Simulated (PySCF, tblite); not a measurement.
# C₃H₅N₃S: bond homolysis, EPR parameters, part 4 of 4

tblite 0.8.0 and PySCF 2.14.0. Atoms count from 0. Earlier steps stand in the parts before.

## Step 27: Infrared spectrum with GFN2-xTB

Job settings and geometry (Å):

```
{"job": {"kind": "ir", "xc": "GFN2-xTB", "basis": "xTB"}, "charge": 0, "multiplicity": 2}
C     -2.248081     0.467071     0.036090
S     -1.368002    -0.176835     1.331498
C      0.232402    -0.310456     0.674118
C      1.383936    -0.803420     1.326562
N      2.389186    -0.734288     0.478861
N      1.870714    -0.228588    -0.617545
N      0.581948     0.045804    -0.561015
H     -3.291001     0.633837     0.197342
H     -1.753027     0.684480    -0.884002
H      1.490422    -1.177878     2.321505
H      2.415548    -0.059144    -1.448756
```

Output:

```text
mode    cm-1     km/mol
  1      51.6     10.59
  2     112.7     42.75
  3     174.7      0.71
  4     221.9      0.01
  5     286.0     15.39
  6     334.1      2.27
  7     488.3      0.55
  8     545.5     24.37
  9     644.2     12.31
 10     669.7     47.68
 11     821.6      9.37
 12     881.7     17.13
 13     912.3      4.77
 14     942.1     34.98
 15     977.4     28.24
 16    1061.7      5.37
 17    1135.1    111.06
 18    1161.7     20.66
 19    1298.0      1.44
 20    1338.8      6.57
 21    1341.6      9.09
 22    1352.1     45.44
 23    1474.7     14.86
 24    3163.7      0.19
 25    3211.9      3.24
 26    3232.7      3.17
 27    3453.0     60.05
ZPE 187.149  H(298)-E 209.034  G(298)-E 102.125 kJ/mol  S 358.57 J/(mol K)
```

Which atoms move in the most intense modes:

| cm⁻¹ | km/mol | atoms |
| --- | --- | --- |
| 113 | 42.8 | H8 81 % |
| 546 | 24.4 | H10 44 %, N5 39 % |
| 670 | 47.7 | H10 39 %, N4 30 %, C3 16 % |
| 942 | 35.0 | N4 36 %, N5 20 %, C3 16 %, H9 11 % |
| 977 | 28.2 | N6 38 %, C3 28 %, C2 17 % |
| 1135 | 111.1 | N5 37 %, N6 25 %, N4 24 % |
| 1352 | 45.4 | C2 46 %, N6 18 %, N4 14 % |
| 3453 | 60.0 | H10 94 % |

## Step 28: Optimising the geometry at PBE0-D3(BJ)/def2-SVP

This step treats C3H4N3S radical, labelled `[CH2]Sc1cn[nH]n1` (the label fixes atoms and charge, not where charge and spin sit).

Settings changed since step 27:

```diff
@@ -1,2 +1,2 @@
-{"job": {"kind": "ir", "xc": "GFN2-xTB", "basis": "xTB"}, "charge": 0, "multiplicity": 2}
+{"job": {"xc": "PBE0", "basis": "def2-SVP", "d3": "d3bj", "grid": 1, "kind": "geom"}, "charge": 0, "multiplicity": 2}
 C     -2.248081     0.467071     0.036090
```

Output:

```text
step   0  E = -678.29858237  max force = 0.016928
step   1  E = -678.30003923  max force = 0.006066
step   2  E = -678.30008124  max force = 0.000785
step   3  E = -678.30008214  max force = 0.000299
optimisation converged
```

It took 57 s on 1 thread of Arm Neoverse N1, shared host; peak memory 0.51 GiB.

Step by step:

| step | energy from step 0 (eV) | largest force component (eV/Å) |
| --- | --- | --- |
| 0 | 0.0000 | 0.8705 |
| 1 | -0.0396 | 0.3119 |
| 2 | -0.0408 | 0.0404 |
| 3 | -0.0408 | 0.0154 |

Distances of close pairs at the start and the end, largest changes first:

| bond | before (Å) | after (Å) | change (Å) |
| --- | --- | --- | --- |
| C0–H8 | 1.067 | 1.089 | +0.022 |
| C0–H7 | 1.068 | 1.089 | +0.021 |
| C3–H9 | 1.068 | 1.087 | +0.019 |
| C0–S1 | 1.693 | 1.709 | +0.016 |
| S1–C2 | 1.735 | 1.745 | +0.010 |
| C3–N4 | 1.317 | 1.326 | +0.009 |
| N5–H10 | 1.008 | 1.013 | +0.005 |
| N4–N5 | 1.314 | 1.310 | -0.004 |

The final coordinates are the input of the step that follows.

| at the end point | value |
| --- | --- |
| point group (found at 0.08 Å tolerance) | Cs |
| rotational constants (GHz, main isotopes) | 6.625, 1.595, 1.285 |
| dipole moment (D) | 0.98 |
| ⟨S²⟩ | 0.756 |

## Step 29: Single point (C₃H₄N₃S radical, [CH2]Sc1cn[nH]n1): PBE0-D3(BJ)/def2-TZVP

Geometry: PBE0-D3(BJ)/def2-SVP.

Job settings and geometry (Å):

```
{"job": {"kind": "sp", "xc": "PBE0", "basis": "def2-TZVP", "d3": "d3bj", "grid": 2}, "charge": 0, "multiplicity": 2}
C     -2.251519     0.493247     0.016912
S     -1.384859    -0.205311     1.313964
C      0.232869    -0.324323     0.669774
C      1.376296    -0.837886     1.325356
N      2.400987    -0.748484     0.488321
N      1.879220    -0.213048    -0.587087
N      0.591950     0.064583    -0.548899
H     -3.313647     0.664796     0.185374
H     -1.749296     0.717438    -0.923347
H      1.485882    -1.246075     2.327005
H      2.435316    -0.023589    -1.412377
```

Output:

```text
coarse grid: 10552 points
cycle   1  E = -678.7122741298  dE =  1.397e+00  |g| = 3.110e-01  |ddm| = 2.074e+00
cycle   2  E = -678.6625448592  dE =  4.973e-02  |g| = 4.802e-01  |ddm| = 5.540e-01
cycle   3  E = -678.7608705528  dE = -9.833e-02  |g| = 5.309e-02  |ddm| = 3.068e-01
cycle   4  E = -678.7613545953  dE = -4.840e-04  |g| = 4.721e-02  |ddm| = 6.997e-02
cycle   5  E = -678.7624332849  dE = -1.079e-03  |g| = 1.286e-02  |ddm| = 3.923e-02
cycle   6  E = -678.7625527234  dE = -1.194e-04  |g| = 4.596e-03  |ddm| = 1.708e-02
cycle   7  E = -678.7625705526  dE = -1.783e-05  |g| = 2.669e-03  |ddm| = 7.493e-03
cycle   8  E = -678.7625752549  dE = -4.702e-06  |g| = 1.457e-03  |ddm| = 3.844e-03
final grid: 99840 points
cycle   9  E = -678.7510636871  dE = -4.102e-05  |g| = 7.196e-03  |ddm| = 3.603e-02
cycle  10  E = -678.7510317877  dE =  3.190e-05  |g| = 1.083e-02  |ddm| = 1.417e-02
cycle  11  E = -678.7510833778  dE = -5.159e-05  |g| = 2.217e-03  |ddm| = 9.168e-03
cycle  12  E = -678.7510854898  dE = -2.112e-06  |g| = 4.026e-04  |ddm| = 1.863e-03
cycle  13  E = -678.7510855699  dE = -8.008e-08  |g| = 7.260e-05  |ddm| = 3.616e-04
cycle  14  E = -678.7510855732  dE = -3.353e-09  |g| = 4.810e-05  |ddm| = 9.766e-05
converged SCF energy = -678.7510855732
```

Run time: 46 s. Hardware: 1 thread of Arm Neoverse N1, shared host; peak memory 0.77 GiB.

## Step 30: Bond homolysis: PBE0-D3(BJ)/def2-TZVP

This step combines the energies above: geometries from PBE0-D3(BJ)/def2-SVP, zero-point and thermal terms from GFN2-xTB.

Job settings and geometry (Å):

```
{"job": {"kind": "bd", "cap": 6, "geom": {"xc": "PBE0", "basis": "def2-SVP", "d3": "d3bj", "grid": 1}, "level": {"xc": "PBE0", "basis": "def2-TZVP", "d3": "d3bj"}}, "charge": 0, "multiplicity": 1}
C     -2.165091     0.696938    -0.042826
S     -1.356762    -0.135036     1.336976
C      0.258172    -0.277614     0.692283
C      1.390740    -0.857933     1.312262
N      2.414132    -0.757793     0.474390
N      1.904613    -0.154971    -0.569700
N      0.624552     0.160495    -0.508664
H     -1.695301     1.669707    -0.240730
H     -3.210714     0.842381     0.259355
H     -2.120961     0.080655    -0.950741
H      1.491740    -1.322569     2.289900
H      2.462775     0.060687    -1.386649
```

Output (the driver's rows laid out field by field):

```text
homolysis bond by bond, PBE0-D3(BJ)/def2-TZVP // PBE0-D3(BJ)/def2-SVP

row 1
  atoms                   5 11
  elements                N H
  length                  1.0126
  fragments               formula C3H4N3S, charge 0, multiplicity 2, smiles CSC1=N[N]N=C1, kept yes, pieces 1, point_group Cs, largest_spin N 0.332; formula H, charge 0, multiplicity 2, smiles [H], kept yes, pieces 1
  electronic              434.11
  zero_kelvin             399.98
  enthalpy                405.86
  free_energy             370.36

row 2
  atoms                   3 10
  elements                C H
  length                  1.0871
  fragments               formula C3H4N3S, charge 0, multiplicity 2, smiles CSc1[c]n[nH]n1, kept yes, pieces 1, point_group Cs, largest_spin C 0.973; formula H, charge 0, multiplicity 2, smiles [H], kept yes, pieces 1
  electronic              517.3
  zero_kelvin             483.45
  enthalpy                489.86
  free_energy             453.48

row 3
  atoms                   1 2
  elements                S C
  length                  1.7447
  fragments               formula CH3S, charge 0, multiplicity 2, smiles C[S], kept yes, pieces 1, point_group Cs, largest_spin S 0.97; formula C2H2N3, charge 0, multiplicity 2, smiles [c]1cn[nH]n1, kept yes, pieces 1, point_group Cs, largest_spin C 0.969
  electronic              401.78
  zero_kelvin             389.8
  enthalpy                391.33
  free_energy             338.71

row 4
  atoms                   0 1
  elements                C S
  length                  1.8026
  fragments               formula CH3, charge 0, multiplicity 2, smiles [CH3], kept yes, pieces 1, point_group D3h, largest_spin C 1.094; formula C2H2N3S, charge 0, multiplicity 2, smiles [S]c1cn[nH]n1, kept yes, pieces 1, point_group Cs, largest_spin S 0.784
  electronic              301.16
  zero_kelvin             278.83
  enthalpy                283.46
  free_energy             236.85

row 5
  atoms                   0 7
  elements                C H
  length                  1.0982
  fragments               formula C3H4N3S, charge 0, multiplicity 2, smiles [CH2]Sc1cn[nH]n1, kept yes, pieces 1, point_group Cs, largest_spin C 0.859; formula H, charge 0, multiplicity 2, smiles [H], kept yes, pieces 1
  electronic              413.08
  zero_kelvin             375.44
  enthalpy                382.67
  free_energy             345.08
```

Wall time 14 min (1 thread of Arm Neoverse N1, shared host); peak memory 0.77 GiB.

Some single points behind these values are not shown above.

Dissociation energies (kJ/mol, gas phase, 298 K for the thermal columns):

| bond | fragments | electronic | enthalpy | free energy |
| --- | --- | --- | --- | --- |
| N5–H11 | CSC1=N[N]N=C1 + [H] | 434.1 | 405.9 | 370.4 |
| C3–H10 | CSc1[c]n[nH]n1 + [H] | 517.3 | 489.9 | 453.5 |
| S1–C2 | C[S] + [c]1cn[nH]n1 | 401.8 | 391.3 | 338.7 |
| C0–S1 | [CH3] + [S]c1cn[nH]n1 | 301.2 | 283.5 | 236.8 |
| C0–H7 | [CH2]Sc1cn[nH]n1 + [H] | 413.1 | 382.7 | 345.1 |

## Step 31: EPR parameters (C₂H₂N₃S radical): UKS B3LYP, pcH-1 on C H N S

Job settings and geometry (Å):

```
{"job": {"kind": "epr", "basis": "pcH-1"}, "charge": 0, "multiplicity": 2}
S     -1.343162    -0.208293     1.291178
C      0.241762    -0.304970     0.691993
C      1.406165    -0.860719     1.304872
N      2.428220    -0.725954     0.483602
N      1.892394    -0.117921    -0.565858
N      0.625515     0.159450    -0.520968
H      1.501411    -1.330086     2.281326
H      2.457597     0.117796    -1.375784
```

With the program's defaults for keys left out, this is: UKS B3LYP, pcH-1 on C H N S, non-relativistic, mean-field spin-orbit, GIAO.

Output:

```text
UKS, coarse grid
  cycle   1  E = -639.71924106  |g| = 3.88e-01
  cycle   2  E = -639.55028115  |g| = 7.40e-01
  cycle   3  E = -639.80081213  |g| = 8.39e-02
  cycle   4  E = -639.80131640  |g| = 8.17e-02
  cycle   5  E = -639.80441623  |g| = 1.73e-02
  cycle   6  E = -639.80458038  |g| = 9.37e-03
  cycle   7  E = -639.80461985  |g| = 4.91e-03
  cycle   8  E = -639.80463479  |g| = 1.64e-03
  cycle   9  E = -639.80463688  |g| = 7.27e-04
UKS, final grid
  cycle   1  E = -639.80464560  |g| = 1.09e-03
  cycle   2  E = -639.80464468  |g| = 1.85e-03
  cycle   3  E = -639.80464621  |g| = 1.99e-04
  cycle   4  E = -639.80464623  |g| = 8.92e-05
  cycle   5  E = -639.80464625  |g| = 3.84e-05
  cycle   6  E = -639.80464625  |g| = 1.19e-05
E = -639.80464625 Eh   <S^2> = 0.7587 (exact 0.7500)
g shifts (ppm)      1          2          3
  rmc          -227       -227       -227
  gc            -14         49         48
  oz_so           3      10014     138872
  total        -237       9835     138692
hyperfine (MHz)  atom isotope    a_iso     a_fc   dipolar eigenvalues
    0   33S      16.28      16.28    -72.26    -71.95    144.21
    1   13C     -22.15     -22.15     -4.61      0.70      3.90
    2   13C      10.19      10.19    -10.99     -9.89     20.87
    3   14N      -2.04      -2.04     -3.60      1.76      1.84
    4   14N       3.95       3.95     -5.18     -4.81      9.99
    5   14N       4.02       4.02     -7.17     -6.63     13.79
    6    1H      -9.24      -9.24     -3.93     -1.83      5.75
    7    1H      -9.28      -9.28     -6.51     -2.29      8.81
```

It took 40 s on 1 thread of Arm Neoverse N1, shared host; peak memory 0.63 GiB.

Warnings kept with the result: orbitally degenerate or nearly so: second-order g, spin-orbit hyperfine and D do not apply.

Principal g values 2.00208, 2.01215, 2.14101; g(iso) = 2.05175, against 2.00232 for a free electron. They are not to be trusted: the run shows a large g shift, which the driver flags as unsure.

Hyperfine couplings, nucleus by nucleus at this fixed geometry (no averaging over rotations):

| nuclei | isotope | a(iso) (MHz) | a(iso) (G, at g = 2.0023) | largest dipolar term (MHz) |
| --- | --- | --- | --- | --- |
| C1 | 13C | -22.2 | -7.9 | -4.6 |
| S0 | 33S | 16.3 | 5.8 | 144.2 |
| C2 | 13C | 10.2 | 3.6 | 20.9 |
| H7 | 1H | -9.3 | -3.3 | 8.8 |
| H6 | 1H | -9.2 | -3.3 | 5.8 |
| N5 | 14N | 4.0 | 1.4 | 13.8 |
| N4 | 14N | 3.9 | 1.4 | 10.0 |
| N3 | 14N | -2.0 | -0.7 | -3.6 |

Mulliken spin populations:

| atom | value (e) |
| --- | --- |
| S0 | 0.79 |
| C1 | -0.08 |
| C2 | 0.13 |
| N3 | -0.05 |
| N4 | 0.08 |
| N5 | 0.14 |
| H6 | -0.01 |
| H7 | 0.00 |

## Step 32: Spectra of the species

Job settings and geometry (Å):

```
{"job": {"kind": "bd", "cap": 6, "geom": {"xc": "PBE0", "basis": "def2-SVP", "d3": "d3bj", "grid": 1}, "level": {"xc": "PBE0", "basis": "def2-TZVP", "d3": "d3bj"}, "spectra": true}, "charge": 0, "multiplicity": 1}
C     -2.165091     0.696938    -0.042826
S     -1.356762    -0.135036     1.336976
C      0.258172    -0.277614     0.692283
C      1.390740    -0.857933     1.312262
N      2.414132    -0.757793     0.474390
N      1.904613    -0.154971    -0.569700
N      0.624552     0.160495    -0.508664
H     -1.695301     1.669707    -0.240730
H     -3.210714     0.842381     0.259355
H     -2.120961     0.080655    -0.950741
H      1.491740    -1.322569     2.289900
H      2.462775     0.060687    -1.386649
```

Output:

```text
epr [S]c1cn[nH]n1 +0: UKS B3LYP, pcH-1 on C H N S, non-relativistic, mean-field spin-orbit, GIAO
```

It took 40 s on 1 thread of Arm Neoverse N1, shared host; peak memory 0.63 GiB.

This step only lists the spectra that were run on the species above.

## Step 33: Outcome

This closing draws on all 4 parts.

| quantity | value |
| --- | --- |
| strongest single infrared mode (GFN2-xTB) | 1134 cm⁻¹, 96 km/mol |
| zero-point energy (GFN2-xTB) | 53.7 kcal/mol |
| point group | Cs |
| rotational constants (main isotopes) | 6.13, 1.57, 1.26 GHz |
| bond enthalpy (ΔH), N5–H11 (PBE0-D3(BJ)/def2-TZVP) | 405.9 kJ/mol |
| bond enthalpy (ΔH), C3–H10 (PBE0-D3(BJ)/def2-TZVP) | 489.9 kJ/mol |
| bond enthalpy (ΔH), S1–C2 (PBE0-D3(BJ)/def2-TZVP) | 391.3 kJ/mol |
| bond enthalpy (ΔH), C0–S1 (PBE0-D3(BJ)/def2-TZVP) | 283.5 kJ/mol |
| bond enthalpy (ΔH), C0–H7 (PBE0-D3(BJ)/def2-TZVP) | 382.7 kJ/mol |

No mode is imaginary among the 30: a minimum at this level. The strongest single mode, at 1134 cm⁻¹, is carried by N5, N6, N4. GFN2-xTB is a fitted tight-binding method: band positions and strengths are rough. Its intensities can rank the bands wrongly. Relaxing lowered the energy by 0.033 eV in 3 steps; the close pair that moved most is C3–H10, from 1.068 to 1.087 Å (PBE0/def2-SVP). At PBE0-D3(BJ)/def2-TZVP the bond enthalpy (ΔH) runs from 283.5 kJ/mol (C0–S1) to 489.9 kJ/mol (C3–H10).
